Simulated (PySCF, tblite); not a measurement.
# C₆H₁₁AsO: geometry, infrared bands, NMR shifts, electronic excitations and core binding energies, part 2 of 2

tblite 0.8.0 and PySCF 2.14.0. Atoms count from 0. Earlier steps stand in the parts before.

## Step 7: NMR shieldings: KT3/pcSseg-1

The job: settings as JSON, then the geometry in Å.

```
{"job": {"kind": "nmr", "xc": "KT3", "basis": "pcSseg-1", "pop": false}, "charge": 0, "multiplicity": 1}
O      2.827403    -1.512860     0.153240
C      2.463409    -0.373020     0.049543
C      1.035500     0.100849     0.198617
C      0.080111    -1.055033     0.466671
C     -1.339957    -0.621374     0.809903
C     -2.055217     0.111433    -0.315766
As    -1.146305     1.736614    -0.973929
C      0.665790     0.947655    -1.020826
H      3.196957     0.444373    -0.187470
H      1.046095     0.775315     1.079602
H      0.068544    -1.716794    -0.417460
H      0.493905    -1.667425     1.282135
H     -1.318514     0.020081     1.709019
H     -1.926432    -1.514071     1.088568
H     -2.171060    -0.544127    -1.195967
H     -3.071881     0.412009    -0.017581
H     -0.968121     2.356116     0.415424
H      0.709074     0.333244    -1.936855
H      1.379975     1.774823    -1.164764
```

Level: GIAO KT3/pcSseg-1 NMR shielding, non-relativistic, gas phase.

The program printed:

```text
coarse grid: 70784 points
cycle   1  E = -2559.1038125693  dE = -2.811e-03  |g| = 1.042e+00  |ddm| = 4.037e+00
cycle   2  E = -2557.8470691748  dE =  1.257e+00  |g| = 2.490e+00  |ddm| = 5.085e+00
cycle   3  E = -2559.2699911222  dE = -1.423e+00  |g| = 4.147e-01  |ddm| = 4.690e+00
cycle   4  E = -2559.2936211195  dE = -2.363e-02  |g| = 2.746e-01  |ddm| = 6.783e-01
cycle   5  E = -2559.3115200549  dE = -1.790e-02  |g| = 5.024e-02  |ddm| = 3.191e-01
cycle   6  E = -2559.3122325282  dE = -7.125e-04  |g| = 1.420e-02  |ddm| = 8.051e-02
cycle   7  E = -2559.3122777917  dE = -4.526e-05  |g| = 4.258e-03  |ddm| = 1.878e-02
cycle   8  E = -2559.3122815878  dE = -3.796e-06  |g| = 1.132e-03  |ddm| = 5.599e-03
final grid: 150624 points
cycle   9  E = -2559.3122317455  dE =  2.967e-07  |g| = 2.062e-03  |ddm| = 6.113e-03
cycle  10  E = -2559.3122277087  dE =  4.037e-06  |g| = 4.744e-03  |ddm| = 5.905e-03
cycle  11  E = -2559.3122326088  dE = -4.900e-06  |g| = 8.973e-04  |ddm| = 4.474e-03
cycle  12  E = -2559.3122327783  dE = -1.695e-07  |g| = 7.669e-05  |ddm| = 9.261e-04
cycle  13  E = -2559.3122327798  dE = -1.444e-09  |g| = 1.651e-05  |ddm| = 9.831e-05
cycle  14  E = -2559.3122327798  dE = -5.184e-11  |g| = 6.690e-06  |ddm| = 2.298e-05
converged SCF energy = -2559.3122327798

GIAO shielding tensors (ppm)
atom      isotropic    diamagn.    paramagn.     s11        s22        s33       span
  0 O     -275.534     400.149    -675.683   -805.289   -376.099    354.786   1160.075
  1 C       -5.931     246.870    -252.801    -90.717     -1.705     74.629    165.345
  2 C      128.030     251.344    -123.313    101.741    135.730    146.620     44.879
  3 C      152.969     247.676     -94.707    146.623    152.813    159.471     12.849
  4 C      148.775     246.218     -97.443    140.330    151.021    154.972     14.642
  5 C      158.081     247.845     -89.764    147.610    159.107    167.527     19.917
  6 As    1436.184    2877.697   -1441.514   1384.057   1420.366   1504.129    120.072
  7 C      161.075     249.110     -88.035    148.897    166.577    167.751     18.854
  8 H       21.883      26.784      -4.901     19.680     19.962     26.007      6.326
  9 H       29.485      32.826      -3.341     26.525     28.125     33.804      7.279
 10 H       30.356      32.434      -2.078     26.996     28.778     35.293      8.297
 11 H       29.196      31.554      -2.357     24.055     28.052     35.482     11.427
 12 H       29.828      31.042      -1.214     26.439     28.187     34.859      8.420
 13 H       28.953      28.905       0.047     23.439     27.375     36.044     12.606
 14 H       30.098      30.059       0.038     25.627     28.454     36.212     10.585
 15 H       29.795      28.599       1.196     24.437     27.915     37.032     12.595
 16 H       28.075      29.918      -1.843     23.639     23.931     36.654     13.015
 17 H       30.572      31.191      -0.619     26.657     28.708     36.350      9.693
 18 H       29.549      30.495      -0.945     24.660     27.256     36.732     12.073
```

Run time: 58 s. Hardware: 1 thread of Arm Neoverse V1, shared host; peak memory 0.94 GiB.

In short: δ C1 188.2, C2 54.3, C4 33.5, C3 29.3, H8 9.44, H16 3.25 ppm.

## Step 8: Core-electron binding energies: SCAN, X2C

The job, as its differences from that of step 7:

```diff
@@ -1,2 +1,2 @@
-{"job": {"kind": "nmr", "xc": "KT3", "basis": "pcSseg-1", "pop": false}, "charge": 0, "multiplicity": 1}
+{"job": {"kind": "xps"}, "charge": 0, "multiplicity": 1}
 O      2.827403    -1.512860     0.153240
```

With the program's defaults for keys left out, this is: delta-SCF UKS SCAN, pcX-2 on the ionised atom, pcseg-1 elsewhere, spin-free X2C.

The program printed:

```text
ground state, core basis on atom 0 (O), 211 functions
  cycle   1  E = -2565.69101445  |g| = 9.10e-01
  cycle   2  E = -2564.91286945  |g| = 2.11e+00
  cycle   3  E = -2565.84074991  |g| = 3.19e-01
  cycle   4  E = -2565.86019279  |g| = 1.37e-01
  cycle   5  E = -2565.86484637  |g| = 3.51e-02
  cycle   6  E = -2565.86516290  |g| = 1.02e-02
  cycle   7  E = -2565.86518455  |g| = 4.11e-03
  cycle   8  E = -2565.86518760  |g| = 9.88e-04
  cycle   9  E = -2565.86518892  |g| = 2.06e-04
  E(ground) = -2565.78222561 Eh
hole in O 1s of atom 0
  cycle   1  E = -2545.25940383  |g| = 2.22e+00
  cycle   2  E = -2543.66586438  |g| = 2.45e+00
  cycle   3  E = -2545.55389064  |g| = 9.09e-01
  cycle   4  E = -2545.28301286  |g| = 9.60e-01
  cycle   5  E = -2546.02326780  |g| = 3.04e-01
  cycle   6  E = -2546.09656570  |g| = 7.10e-02
  cycle   7  E = -2546.09911863  |g| = 3.22e-02
  cycle   8  E = -2546.09968857  |g| = 1.61e-02
  cycle   9  E = -2546.09986873  |g| = 6.27e-03
  cycle  10  E = -2546.09990754  |g| = 6.97e-03
  cycle  11  E = -2546.09994593  |g| = 6.47e-03
  cycle  12  E = -2546.10000868  |g| = 6.08e-03
  cycle  13  E = -2546.10005034  |g| = 4.28e-03
  cycle  14  E = -2546.10006712  |g| = 1.84e-03
  cycle  15  E = -2546.10007010  |g| = 2.89e-04
  E(ion) = -2546.01807340 Eh   <S^2> = 0.8530   hole on atom = 1.000   binding energy = 537.810 eV
ground state, core basis on atom 1 (C), 211 functions
  cycle   1  E = -2565.84032052  |g| = 8.21e-02
  cycle   2  E = -2565.83649355  |g| = 1.52e-01
  cycle   3  E = -2565.84080512  |g| = 3.17e-02
  cycle   4  E = -2565.84099887  |g| = 6.69e-03
  cycle   5  E = -2565.84101103  |g| = 1.10e-03
  cycle   6  E = -2565.84100994  |g| = 3.57e-04
  E(ground) = -2565.76026687 Eh
hole in C 1s of atom 1
  cycle   1  E = -2554.50503589  |g| = 1.50e+00
  cycle   2  E = -2552.06468355  |g| = 2.43e+00
  cycle   3  E = -2554.67459750  |g| = 8.01e-01
  cycle   4  E = -2554.19295048  |g| = 1.05e+00
  cycle   5  E = -2554.99607339  |g| = 3.14e-01
  cycle   6  E = -2555.06005970  |g| = 1.59e-01
  cycle   7  E = -2555.00449018  |g| = 2.93e-01
  cycle   8  E = -2555.05974688  |g| = 1.40e-01
  cycle   9  E = -2555.07418636  |g| = 3.35e-02
  cycle  10  E = -2555.07437552  |g| = 3.40e-02
  cycle  11  E = -2555.07423544  |g| = 3.44e-02
  cycle  12  E = -2555.07512261  |g| = 6.81e-03
  cycle  13  E = -2555.07515346  |g| = 1.78e-03
  cycle  14  E = -2555.07515548  |g| = 2.16e-03
  cycle  15  E = -2555.07515591  |g| = 1.06e-03
  cycle  16  E = -2555.07515690  |g| = 8.02e-04
  cycle  17  E = -2555.07515863  |g| = 3.55e-04
  E(ion) = -2554.99308080 Eh   <S^2> = 1.0328   hole on atom = 1.000   binding energy = 292.990 eV
ground state, core basis on atom 2 (C), 211 functions
  cycle   1  E = -2565.83684602  |g| = 6.07e-02
  cycle   2  E = -2565.83657842  |g| = 4.35e-02
  cycle   3  E = -2565.83646453  |g| = 4.99e-02
  cycle   4  E = -2565.83694808  |g| = 9.77e-03
  cycle   5  E = -2565.83697485  |g| = 7.48e-04
  cycle   6  E = -2565.83697212  |g| = 2.63e-04
  E(ground) = -2565.75636810 Eh
hole in C 1s of atom 2
  cycle   1  E = -2554.56610742  |g| = 1.52e+00
  cycle   2  E = -2552.89246386  |g| = 2.45e+00
  cycle   3  E = -2554.94517851  |g| = 6.81e-01
  cycle   4  E = -2554.96450444  |g| = 6.68e-01
  cycle   5  E = -2555.14105242  |g| = 1.07e-01
  cycle   6  E = -2555.14527407  |g| = 5.04e-02
  cycle   7  E = -2555.14657888  |g| = 1.06e-02
  cycle   8  E = -2555.14664163  |g| = 4.97e-03
  cycle   9  E = -2555.14665468  |g| = 1.87e-03
  cycle  10  E = -2555.14665702  |g| = 1.14e-03
  cycle  11  E = -2555.14665840  |g| = 6.11e-04
  cycle  12  E = -2555.14666053  |g| = 2.06e-04
  E(ion) = -2555.06516442 Eh   <S^2> = 0.7707   hole on atom = 1.000   binding energy = 290.922 eV
ground state, core basis on atom 3 (C), 211 functions
  cycle   1  E = -2565.83668349  |g| = 5.83e-02
  cycle   2  E = -2565.83662648  |g| = 2.41e-02
  cycle   3  E = -2565.83658941  |g| = 2.78e-02
  cycle   4  E = -2565.83673971  |g| = 1.06e-02
  cycle   5  E = -2565.83676187  |g| = 7.18e-04
  cycle   6  E = -2565.83676292  |g| = 2.31e-04
  E(ground) = -2565.75596556 Eh
hole in C 1s of atom 3
  cycle   1  E = -2554.58710661  |g| = 1.52e+00
  cycle   2  E = -2553.71647386  |g| = 1.95e+00
  cycle   3  E = -2555.10042315  |g| = 3.71e-01
  cycle   4  E = -2555.12816641  |g| = 2.75e-01
  cycle   5  E = -2555.15388157  |g| = 1.13e-01
  cycle   6  E = -2555.15879131  |g| = 2.47e-02
  cycle   7  E = -2555.15906056  |g| = 7.39e-03
  cycle   8  E = -2555.15909145  |g| = 3.16e-03
  cycle   9  E = -2555.15909750  |g| = 1.59e-03
  cycle  10  E = -2555.15909597  |g| = 9.23e-04
  cycle  11  E = -2555.15909876  |g| = 2.82e-04
  E(ion) = -2555.07753146 Eh   <S^2> = 0.7694   hole on atom = 1.000   binding energy = 290.575 eV
ground state, core basis on atom 4 (C), 211 functions
  cycle   1  E = -2565.83660108  |g| = 5.88e-02
  cycle   2  E = -2565.83654417  |g| = 2.50e-02
  cycle   3  E = -2565.83657950  |g| = 2.22e-02
  cycle   4  E = -2565.83668421  |g| = 7.05e-03
  cycle   5  E = -2565.83669512  |g| = 6.94e-04
  cycle   6  E = -2565.83669557  |g| = 2.03e-04
  E(ground) = -2565.75579198 Eh
hole in C 1s of atom 4
  cycle   1  E = -2554.58228323  |g| = 1.51e+00
  cycle   2  E = -2552.72741595  |g| = 2.34e+00
  cycle   3  E = -2554.96895865  |g| = 6.10e-01
  cycle   4  E = -2555.02773074  |g| = 5.55e-01
  cycle   5  E = -2555.13626313  |g| = 2.03e-01
  cycle   6  E = -2555.15329763  |g| = 6.09e-02
  cycle   7  E = -2555.15503104  |g| = 1.75e-02
  cycle   8  E = -2555.15519567  |g| = 7.17e-03
  cycle   9  E = -2555.15522750  |g| = 2.59e-03
  cycle  10  E = -2555.15523191  |g| = 1.49e-03
  cycle  11  E = -2555.15523262  |g| = 7.24e-04
  cycle  12  E = -2555.15523400  |g| = 3.61e-04
  E(ion) = -2555.07372131 Eh   <S^2> = 0.7697   hole on atom = 1.000   binding energy = 290.674 eV
ground state, core basis on atom 5 (C), 211 functions
  cycle   1  E = -2565.83748068  |g| = 5.81e-02
  cycle   2  E = -2565.83743515  |g| = 2.24e-02
  cycle   3  E = -2565.83744160  |g| = 2.15e-02
  cycle   4  E = -2565.83755415  |g| = 3.21e-03
  cycle   5  E = -2565.83755742  |g| = 7.19e-04
  cycle   6  E = -2565.83756015  |g| = 3.30e-04
  E(ground) = -2565.75667353 Eh
hole in C 1s of atom 5
  cycle   1  E = -2554.57916780  |g| = 1.52e+00
  cycle   2  E = -2550.98351885  |g| = 2.64e+00
  cycle   3  E = -2554.60673820  |g| = 9.94e-01
  cycle   4  E = -2555.07245765  |g| = 4.61e-01
  cycle   5  E = -2555.12141640  |g| = 3.20e-01
  cycle   6  E = -2555.16139795  |g| = 1.02e-01
  cycle   7  E = -2555.16666963  |g| = 1.48e-02
  cycle   8  E = -2555.16677227  |g| = 7.91e-03
  cycle   9  E = -2555.16680537  |g| = 3.34e-03
  cycle  10  E = -2555.16681107  |g| = 1.32e-03
  cycle  11  E = -2555.16681336  |g| = 5.41e-04
  cycle  12  E = -2555.16681271  |g| = 3.12e-04
  E(ion) = -2555.08530509 Eh   <S^2> = 0.7728   hole on atom = 1.000   binding energy = 290.383 eV
ground state, core basis on atom 7 (C), 211 functions
  cycle   1  E = -2565.83760876  |g| = 5.68e-02
  cycle   2  E = -2565.83757325  |g| = 1.84e-02
  cycle   3  E = -2565.83752154  |g| = 2.33e-02
  cycle   4  E = -2565.83766111  |g| = 3.89e-03
  cycle   5  E = -2565.83766279  |g| = 1.17e-03
  cycle   6  E = -2565.83766372  |g| = 3.37e-04
  E(ground) = -2565.75651472 Eh
hole in C 1s of atom 7
  cycle   1  E = -2554.56895441  |g| = 1.52e+00
  cycle   2  E = -2553.29007873  |g| = 2.16e+00
  cycle   3  E = -2555.02858650  |g| = 5.41e-01
  cycle   4  E = -2555.00764899  |g| = 6.07e-01
  cycle   5  E = -2555.15253209  |g| = 1.23e-01
  cycle   6  E = -2555.15895545  |g| = 2.93e-02
  cycle   7  E = -2555.15934865  |g| = 1.32e-02
  cycle   8  E = -2555.15943683  |g| = 5.21e-03
  cycle   9  E = -2555.15945495  |g| = 1.53e-03
  cycle  10  E = -2555.15945660  |g| = 8.02e-04
  cycle  11  E = -2555.15945765  |g| = 3.12e-04
  E(ion) = -2555.07771028 Eh   <S^2> = 0.7718   hole on atom = 1.000   binding energy = 290.585 eV
```

Run time: 2.6 min. Hardware: 1 thread of Arm Neoverse V1, shared host; peak memory 0.66 GiB.

Binding energies by hole, beside the orbital energy of the ground state; the difference holds orbital relaxation and, for a density functional, its self-interaction error:

| hole | stands for | environment | ΔSCF (eV) | −ε (eV) | ⟨S²⟩ |
| --- | --- | --- | --- | --- | --- |
| O1s on O0 | O0 | aldehyde oxygen | 537.81 (doubtful) | 516.7 | 0.853 |
| C1s on C1 | C1 | aldehyde carbonyl carbon | 292.99 (doubtful) | 276.1 | 1.033 |
| C1s on C2 | C2 | sp3 CH α to a carbonyl | 290.92 | 274.3 | 0.771 |
| C1s on C3 | C3 | sp3 CH2 in a ring | 290.57 | 273.8 | 0.769 |
| C1s on C4 | C4 | sp3 CH2 in a ring | 290.67 | 273.9 | 0.770 |
| C1s on C5 | C5 | sp3 CH2 bonded to As | 290.38 | 274.0 | 0.773 |
| C1s on C7 | C7 | sp3 CH2 bonded to As | 290.59 | 274.3 | 0.772 |

Doubtful: the ion did not converge, its hole moved, or its ⟨S²⟩ is well above 0.75.

## Step 9: Comparing the runs: NMR shifts

Shifts (ppm) of some atoms, chosen among heavy atoms and hydrogens apart, with basis size and wall time:

| run | C1 | C4 | C5 | H8 | H12 | O0 | As6 | functions | time |
| --- | --- | --- | --- | --- | --- | --- | --- | --- | --- |
| PBE0/pcSseg-1 | 205.4 | 31.1 | 21.9 | 9.60 | 1.36 | 673.8 | 435 | 215 | 41 s |
| KT3/pcSseg-1 | 188.2 | 33.5 | 24.2 | 9.44 | 1.49 | 604.6 | 444 | 215 | 58 s |

## Step 10: Summary of results

The summary covers parts 1 to 2.

```
                                                    quantity                                                                 value
                   strongest single infrared mode (GFN2-xTB)                                                 1863 cm⁻¹, 735 km/mol
                                zero-point energy (GFN2-xTB)                                                         96.3 kcal/mol
                                                 point group                                                                    C1
                        rotational constants (main isotopes)                                                  2.73, 0.85, 0.68 GHz
                      13C shifts against TMS (PBE0/pcSseg-1)                               205.4, 54.4, 31.1, 27.7, 21.9, 19.6 ppm
                       1H shifts against TMS (PBE0/pcSseg-1)  9.60, 3.32, 2.25, 2.07, 1.76, 1.73, 1.46, 1.36, 1.14, 0.88, 0.70 ppm
                      17O shifts against H2O (PBE0/pcSseg-1)                                                             673.8 ppm
                    75As shifts against AsH3 (PBE0/pcSseg-1)                                                               435 ppm
                        lowest singlet (CAM-B3LYP/def2-SVPD)                                           4.27 eV (290 nm), f = 0.002
                    brightest single state of those computed                                           state 4, 6.70 eV, f = 0.084
                                              lowest triplet                                                               3.69 eV
                           vertical ionisation energy (ΔSCF)                                                               9.02 eV
C1s binding energies, SCAN/pcX-2 (standing for 5 of 6 atoms)              C2 290.92, C4 290.67, C7 290.59, C3 290.57, C5 290.38 eV
                                    range of the shift of O0                                                    604.6 to 673.8 ppm
```

Relaxing lowered the energy by 0.218 eV in 99 steps; the close pair that moved most is As6–H16, from 1.571 to 1.513 Å (GFN2-xTB). All 51 modes are real, so the xTB geometry is a minimum. The strongest single mode, at 1863 cm⁻¹, moves mainly H16. GFN2-xTB is a fitted tight-binding method: band positions and strengths are rough. Its intensities can rank the bands wrongly. Relaxing lowered the energy by 0.155 eV in 8 steps; the close pair that moved most is C2–C3, from 1.492 to 1.523 Å (PBE0/def2-SVP). No frequency check was run at this level, so the end point may be a saddle. C1 (aldehyde carbonyl carbon) lies farthest downfield among carbon, at 205.4 ppm; low-lying n→π* states of the double bond to the heteroatom give a large paramagnetic term (-267 ppm). The most deshielded hydrogen is H8 (hydrogen on an aldehyde carbonyl carbon), at 9.60 ppm: the formyl region, downfield of aromatic protons. At PBE0/pcSseg-1: Shielding is most anisotropic at O0 (span 1328 ppm, paramagnetic term -738 ppm). ΔSCF puts the ionisation energy at 9.02 eV, 0.78 eV above −ε(HOMO). C2 (sp3 CH α to a carbonyl) binds its C1s electron 0.54 eV more tightly than C5 (sp3 CH2 bonded to As). Only 5 of the 6 C atoms are covered by sound results. Across the 2 runs the shift of O0 moves most, between 604.6 (KT3/pcSseg-1) and 673.8 ppm (PBE0/pcSseg-1). Spin-orbit coupling is left out, which matters for shieldings and couplings at and beside the heavy atoms.
